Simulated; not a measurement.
# C2H8InN: two geometries relaxed

Are the two ends of the inversion of the pyramid at N4 separate minima, and which lies lower? Each is relaxed from a guess. SMILES of the start: [CH3][In]([CH3])[NH2].

Program: an electronic-structure code. Level of theory: RHF/def2-SVP. These are calculated values, not measurements.

## Step 1: The starting structure

Bond lengths: C1–In2 2.234 Å, In2–C3 2.234 Å, In2–N4 2.053 Å, C1–H5 1.089 Å, C1–H6 1.089 Å, C1–H7 1.088 Å, C3–H8 1.089 Å, C3–H9 1.088 Å, C3–H10 1.088 Å, N4–H11 1.014 Å, N4–H12 1.014 Å. Angles (14 of 18 angles, heavy atoms first): C1–In2–C3 129.8°, C1–In2–N4 114.8°, C3–In2–N4 114.8°, In2–C1–H5 109.6°, In2–C1–H6 110.6°, In2–C1–H7 108.6°, In2–C3–H8 110.3°, In2–C3–H9 108.2°, In2–C3–H10 110.3°, In2–N4–H11 116.2°, In2–N4–H12 116.1°, H5–C1–H6 108.9°, H5–C1–H7 109.6°, H6–C1–H7 109.5°.

Structure file:

```xyz
12

C    -0.6997    1.8034   -1.0233
In   -0.0771   -0.0890   -0.0117
C     1.5497   -0.4459    1.4768
N    -0.9532   -1.7906   -0.7553
H     0.1821    2.3453   -1.3604
H    -1.2620    2.4357   -0.3383
H    -1.3222    1.5515   -1.8797
H     1.1451   -0.4385    2.4876
H     1.9876   -1.4211    1.2731
H     2.3138    0.3240    1.3931
H    -1.8898   -1.6843   -1.1291
H    -0.9744   -2.5906   -0.1328
```

## Step 2: Relaxing end A

File input.yaml:

```yaml
crystal:
  periodic: [false, false, false]
  atoms:
    - { symbol: C, position_ang: [-0.69975, 1.80338, -1.02326] }
    - { symbol: In, position_ang: [-0.07712, -0.08897, -0.01169] }
    - { symbol: C, position_ang: [1.54966, -0.4459, 1.4768] }
    - { symbol: "N", position_ang: [-0.95318, -1.79056, -0.75529] }
    - { symbol: H, position_ang: [0.18212, 2.34527, -1.3604] }
    - { symbol: H, position_ang: [-1.26197, 2.43574, -0.33834] }
    - { symbol: H, position_ang: [-1.32217, 1.5515, -1.87969] }
    - { symbol: H, position_ang: [1.14513, -0.43845, 2.48765] }
    - { symbol: H, position_ang: [1.98765, -1.42108, 1.27311] }
    - { symbol: H, position_ang: [2.31385, 0.32402, 1.3931] }
    - { symbol: H, position_ang: [-1.88978, -1.68434, -1.12914] }
    - { symbol: H, position_ang: [-0.97444, -2.59061, -0.13285] }
basis:
  gaussian: { orbitals: def2-SVP }
hamiltonian:
  xc: hf
relax:
  f_tol: 0.015
  max_steps: 40
```

Command:

```
$ dft run input.yaml --threads 1 --pin off --max-ram 2048MiB --backend cpu --events-out ev --progress --plain --runs-dir out
```

Log:

```text
Warning: RAYON_NUM_THREADS=1 ignored (pool sized by the plan → 1); use --threads N
The last accepted step is kept in <dir> (removed where the run ends without a failure and the disk answers)
Engine: dft, x86_64-unknown-linux-gnu
Functional definition: HF
  exchange = exact_x
  correlation = 0
1292 factors; integrals over basis functions are off by at most 3.4e-4 eV
mean field evaluation 1: about -8810.0730 eV, gradient 4.2e1 eV
mean field evaluation 2: about -8810.1736 eV, gradient 4.2e1 eV
mean field evaluation 4: about -8814.5419 eV, gradient 3.6e0 eV
mean field evaluation 8: about -8814.5970 eV, gradient 1.4e-4 eV
mean field -8814.59695507 eV, -323.9304633505 hartree, gradient 2.7e-5 eV, S^2 0.000000; 0 other end points of the search recorded, 0 dependent functions left out
the calculation of the forces begins
reference -8814.59695507 eV, -323.9304633505 hartree; 24, 24 occupied and 84, 84 virtual orbitals, 1292 factors
relax step   1: F+E_penalty+E_count = -8814.59695507 eV  Δ(F+E_penalty+E_count) = +0.000e0 eV  max|allowed force component| = 6.739e-1 eV/Å  Δτ_max = 0.0000 Å  (33 SCF iters, accepted)
these checks for a lower state are left out or cut short: starts, cluster_reference, orbital_swaps, neighbouring_geometries, increment
1292 factors; integrals over basis functions are off by at most 3.5e-4 eV
mean field evaluation 16: about -8814.6654 eV, gradient 2.8e-3 eV
mean field -8814.66539541 eV, -323.9329784866 hartree, gradient 2.6e-5 eV, S^2 0.000000; 0 other end points of the search recorded, 0 dependent functions left out
the calculation of the forces begins
reference -8814.66539541 eV, -323.9329784866 hartree; 24, 24 occupied and 84, 84 virtual orbitals, 1292 factors
relax step   2: F+E_penalty+E_count = -8814.66539541 eV  Δ(F+E_penalty+E_count) = -6.844e-2 eV  max|allowed force component| = 5.398e-1 eV/Å  Δτ_max = 0.1320 Å  (32 SCF iters, accepted)
these checks for a lower state are left out or cut short: starts, cluster_reference, orbital_swaps, neighbouring_geometries, increment
1292 factors; integrals over basis functions are off by at most 3.7e-4 eV
mean field -8814.68642489 eV, -323.9337513058 hartree, gradient 3.9e-5 eV, S^2 0.000000; 0 other end points of the search recorded, 0 dependent functions left out
the calculation of the forces begins
reference -8814.68642489 eV, -323.9337513058 hartree; 24, 24 occupied and 84, 84 virtual orbitals, 1292 factors
relax step   3: F+E_penalty+E_count = -8814.68642489 eV  Δ(F+E_penalty+E_count) = -2.103e-2 eV  max|allowed force component| = 4.643e-1 eV/Å  Δτ_max = 0.0700 Å  (32 SCF iters, accepted)
these checks for a lower state are left out or cut short: starts, cluster_reference, orbital_swaps, neighbouring_geometries, increment
1292 factors; integrals over basis functions are off by at most 3.7e-4 eV
mean field evaluation 32: about -8814.7031 eV, gradient 2.8e-5 eV
mean field -8814.70313152 eV, -323.9343652629 hartree, gradient 2.8e-5 eV, S^2 0.000000; 0 other end points of the search recorded, 0 dependent functions left out
the calculation of the forces begins
reference -8814.70313152 eV, -323.9343652629 hartree; 24, 24 occupied and 84, 84 virtual orbitals, 1292 factors
relax step   4: F+E_penalty+E_count = -8814.70313152 eV  Δ(F+E_penalty+E_count) = -1.671e-2 eV  max|allowed force component| = 2.773e-1 eV/Å  Δτ_max = 0.0774 Å  (33 SCF iters, accepted)
these checks for a lower state are left out or cut short: starts, cluster_reference, orbital_swaps, neighbouring_geometries, increment
1292 factors; integrals over basis functions are off by at most 4.0e-4 eV
mean field -8814.70501129 eV, -323.9344343431 hartree, gradient 3.7e-5 eV, S^2 0.000000; 0 other end points of the search recorded, 0 dependent functions left out
the calculation of the forces begins
reference -8814.70501129 eV, -323.9344343431 hartree; 24, 24 occupied and 84, 84 virtual orbitals, 1292 factors
relax step   5: F+E_penalty+E_count = -8814.70501129 eV  Δ(F+E_penalty+E_count) = -1.880e-3 eV  max|allowed force component| = 7.366e-2 eV/Å  Δτ_max = 0.0473 Å  (32 SCF iters, accepted)
these checks for a lower state are left out or cut short: starts, cluster_reference, orbital_swaps, neighbouring_geometries, increment
1292 factors; integrals over basis functions are off by at most 4.0e-4 eV
mean field -8814.70567796 eV, -323.9344588428 hartree, gradient 3.7e-5 eV, S^2 0.000000; 0 other end points of the search recorded, 0 dependent functions left out
the calculation of the forces begins
reference -8814.70567796 eV, -323.9344588428 hartree; 24, 24 occupied and 84, 84 virtual orbitals, 1292 factors
relax step   6: F+E_penalty+E_count = -8814.70567796 eV  Δ(F+E_penalty+E_count) = -6.667e-4 eV  max|allowed force component| = 5.892e-3 eV/Å  Δτ_max = 0.0302 Å  (32 SCF iters, accepted)
these checks for a lower state are left out or cut short: starts, cluster_reference, orbital_swaps, neighbouring_geometries, increment
1292 factors; integrals over basis functions are off by at most 4.0e-4 eV
mean field -8814.70577843 eV, -323.9344625352 hartree, gradient 1.7e-5 eV, S^2 0.000000; 0 other end points of the search recorded, 0 dependent functions left out
the calculation of the forces begins
reference -8814.70577843 eV, -323.9344625352 hartree; 24, 24 occupied and 84, 84 virtual orbitals, 1292 factors
relax step   7: F+E_penalty+E_count = -8814.70577843 eV  Δ(F+E_penalty+E_count) = -1.005e-4 eV  max|allowed force component| = 1.296e-2 eV/Å  Δτ_max = 0.0184 Å  (26 SCF iters, accepted)
these checks for a lower state are left out or cut short: starts, cluster_reference, orbital_swaps, neighbouring_geometries, increment
1292 factors; integrals over basis functions are off by at most 4.0e-4 eV
mean field -8814.70584490 eV, -323.9344649779 hartree, gradient 3.8e-5 eV, S^2 0.000000; 0 other end points of the search recorded, 0 dependent functions left out
the calculation of the forces begins
reference -8814.70584490 eV, -323.9344649779 hartree; 24, 24 occupied and 84, 84 virtual orbitals, 1292 factors
relax step   8: F+E_penalty+E_count = -8814.70584490 eV  Δ(F+E_penalty+E_count) = -6.647e-5 eV  max|allowed force component| = 5.656e-2 eV/Å  Δτ_max = 0.0442 Å  (33 SCF iters, accepted)
these checks for a lower state are left out or cut short: starts, cluster_reference, orbital_swaps, neighbouring_geometries, increment
1292 factors; integrals over basis functions are off by at most 4.0e-4 eV
mean field evaluation 64: about -8814.7060 eV, gradient 1.2e-5 eV
mean field -8814.70604454 eV, -323.9344723144 hartree, gradient 1.4e-5 eV, S^2 0.000000; 0 other end points of the search recorded, 0 dependent functions left out
the calculation of the forces begins
reference -8814.70604454 eV, -323.9344723144 hartree; 24, 24 occupied and 84, 84 virtual orbitals, 1292 factors
relax step   9: F+E_penalty+E_count = -8814.70604454 eV  Δ(F+E_penalty+E_count) = -1.996e-4 eV  max|allowed force component| = 4.243e-2 eV/Å  Δτ_max = 0.0077 Å  (26 SCF iters, accepted)
these checks for a lower state are left out or cut short: starts, cluster_reference, orbital_swaps, neighbouring_geometries, increment
1292 factors; integrals over basis functions are off by at most 4.0e-4 eV
mean field -8814.70624686 eV, -323.9344797495 hartree, gradient 1.6e-5 eV, S^2 0.000000; 0 other end points of the search recorded, 0 dependent functions left out
the calculation of the forces begins
reference -8814.70624686 eV, -323.9344797495 hartree; 24, 24 occupied and 84, 84 virtual orbitals, 1292 factors
relax step  10: F+E_penalty+E_count = -8814.70624686 eV  Δ(F+E_penalty+E_count) = -2.023e-4 eV  max|allowed force component| = 1.451e-3 eV/Å  Δτ_max = 0.0166 Å  (26 SCF iters, accepted)
these checks for a lower state are left out or cut short: starts, cluster_reference, orbital_swaps, neighbouring_geometries, increment
1292 factors; integrals over basis functions are off by at most 4.0e-4 eV
mean field -8814.70648083 eV, -323.9344883477 hartree, gradient 3.7e-5 eV, S^2 0.000000; 0 other end points of the search recorded, 0 dependent functions left out
the calculation of the forces begins
reference -8814.70648083 eV, -323.9344883477 hartree; 24, 24 occupied and 84, 84 virtual orbitals, 1292 factors
relax step  11: F+E_penalty+E_count = -8814.70648083 eV  Δ(F+E_penalty+E_count) = -2.340e-4 eV  max|allowed force component| = 1.504e-2 eV/Å  Δτ_max = 0.0459 Å  (31 SCF iters, accepted)
these checks for a lower state are left out or cut short: starts, cluster_reference, orbital_swaps, neighbouring_geometries, increment
1292 factors; integrals over basis functions are off by at most 4.1e-4 eV
mean field -8814.69612601 eV, -323.9341078153 hartree, gradient 3.7e-5 eV, S^2 0.000000; 0 other end points of the search recorded, 0 dependent functions left out
the calculation of the forces begins
reference -8814.69612601 eV, -323.9341078153 hartree; 24, 24 occupied and 84, 84 virtual orbitals, 1292 factors
relax step  12: F+E_penalty+E_count = -8814.69612601 eV  Δ(F+E_penalty+E_count) = +1.035e-2 eV  max|allowed force component| = 4.733e-1 eV/Å  Δτ_max = 0.1769 Å  (31 SCF iters, rejected (line search))
these checks for a lower state are left out or cut short: starts, cluster_reference, orbital_swaps, neighbouring_geometries, increment
1292 factors; integrals over basis functions are off by at most 4.0e-4 eV
mean field -8814.70641311 eV, -323.9344858591 hartree, gradient 1.3e-5 eV, S^2 0.000000; 0 other end points of the search recorded, 0 dependent functions left out
the calculation of the forces begins
reference -8814.70641311 eV, -323.9344858591 hartree; 24, 24 occupied and 84, 84 virtual orbitals, 1292 factors
relax step  13: F+E_penalty+E_count = -8814.70641311 eV  Δ(F+E_penalty+E_count) = +6.772e-5 eV  max|allowed force component| = 9.120e-2 eV/Å  Δτ_max = 0.0144 Å  (26 SCF iters, rejected (line search))
these checks for a lower state are left out or cut short: starts, cluster_reference, orbital_swaps, neighbouring_geometries, increment
1292 factors; integrals over basis functions are off by at most 4.0e-4 eV
mean field evaluation 96: about -8814.7065 eV, gradient 9.4e-6 eV
mean field -8814.70653036 eV, -323.9344901679 hartree, gradient 9.3e-6 eV, S^2 0.000000; 0 other end points of the search recorded, 0 dependent functions left out
the calculation of the forces begins
reference -8814.70653036 eV, -323.9344901679 hartree; 24, 24 occupied and 84, 84 virtual orbitals, 1292 factors
relax step  14: F+E_penalty+E_count = -8814.70653036 eV  Δ(F+E_penalty+E_count) = -4.953e-5 eV  max|allowed force component| = 4.241e-3 eV/Å  Δτ_max = 0.0071 Å  (25 SCF iters, accepted)
1292 factors; integrals over basis functions are off by at most 4.0e-4 eV
mean field -8814.70653036 eV, -323.9344901679 hartree, gradient 9.3e-6 eV, S^2 0.000000; 1 other end points of the search recorded, 0 dependent functions left out
the calculation of the forces begins
reference -8814.70653036 eV, -323.9344901679 hartree; 24, 24 occupied and 84, 84 virtual orbitals, 1292 factors
Total energy: -8814.70653036 eV, -323.9344901679 hartree
Atom 0 at    -0.681337     1.777685    -0.955589 Å, force     0.000157     0.000351    -0.000146 eV/Å
Atom 1 at    -0.060434    -0.108812    -0.044555 Å, force    -0.000701    -0.000063     0.000529 eV/Å
Atom 2 at     1.505357    -0.400053     1.451670 Å, force     0.000119    -0.000210    -0.000525 eV/Å
Atom 3 at    -1.054987    -1.776115    -0.648171 Å, force    -0.003747     0.000223    -0.004241 eV/Å
Atom 4 at     0.166802     2.270041    -1.436131 Å, force    -0.000344     0.000029    -0.000309 eV/Å
Atom 5 at    -1.072979     2.458791    -0.196800 Å, force     0.000274    -0.000009    -0.000002 eV/Å
Atom 6 at    -1.456806     1.615672    -1.705548 Å, force    -0.000507    -0.000086     0.000842 eV/Å
Atom 7 at     1.141163    -0.104393     2.438503 Å, force     0.000146     0.001088    -0.000503 eV/Å
Atom 8 at     1.809210    -1.446740     1.501474 Å, force    -0.000709     0.000047     0.001436 eV/Å
Atom 9 at     2.383691     0.207395     1.225815 Å, force     0.000196    -0.001287    -0.000436 eV/Å
Atom 10 at    -1.803193    -1.789173    -1.314355 Å, force     0.003725     0.001101     0.002740 eV/Å
Atom 11 at    -0.876486    -2.704297    -0.316312 Å, force     0.001390    -0.001185     0.000615 eV/Å
Dipole moment:     0.012353     0.026166     0.013997 e Å
```

Run time: 3 min. Hardware: 1 thread of an x86-64 CPU, shared host; peak memory 0.23 GiB.

The steps of the relaxation:

| step | energy from step 1 (eV) | largest force component (eV/Å) |
| --- | --- | --- |
| 1 | 0.0000 | 0.6739 |
| 2 | -0.0684 | 0.5398 |
| 3 | -0.0895 | 0.4643 |
| 4 | -0.1062 | 0.2773 |
| 5 | -0.1081 | 0.0737 |
| 6 | -0.1087 | 0.0059 |
| 7 | -0.1088 | 0.0130 |
| 8 | -0.1089 | 0.0566 |
| 9 | -0.1091 | 0.0424 |
| 10 | -0.1093 | 0.0015 |
| 11 | -0.1095 | 0.0150 |
| 12x | -0.0992 | 0.4733 |
| 13x | -0.1095 | 0.0912 |
| 14 | -0.1096 | 0.0042 |

Step 1 is the start. 2 steps were tried and not accepted (marked x).

After: Bond lengths: C1–In2 2.185 Å, In2–C3 2.185 Å, In2–N4 2.033 Å, C1–H5 1.092 Å, C1–H6 1.092 Å, C1–H7 1.091 Å, C3–H8 1.093 Å, C3–H9 1.091 Å, C3–H10 1.092 Å, N4–H11 1.002 Å, N4–H12 1.002 Å. Angles (14 of 18 angles, heavy atoms first): C1–In2–C3 127.2°, C1–In2–N4 116.4°, C3–In2–N4 116.4°, In2–C1–H5 110.6°, In2–C1–H6 110.5°, In2–C1–H7 111.1°, In2–C3–H8 110.1°, In2–C3–H9 111.0°, In2–C3–H10 111.1°, In2–N4–H11 125.0°, In2–N4–H12 125.1°, H5–C1–H6 107.6°, H5–C1–H7 108.5°, H6–C1–H7 108.4°.

(Part 1 of 2 ends here.)
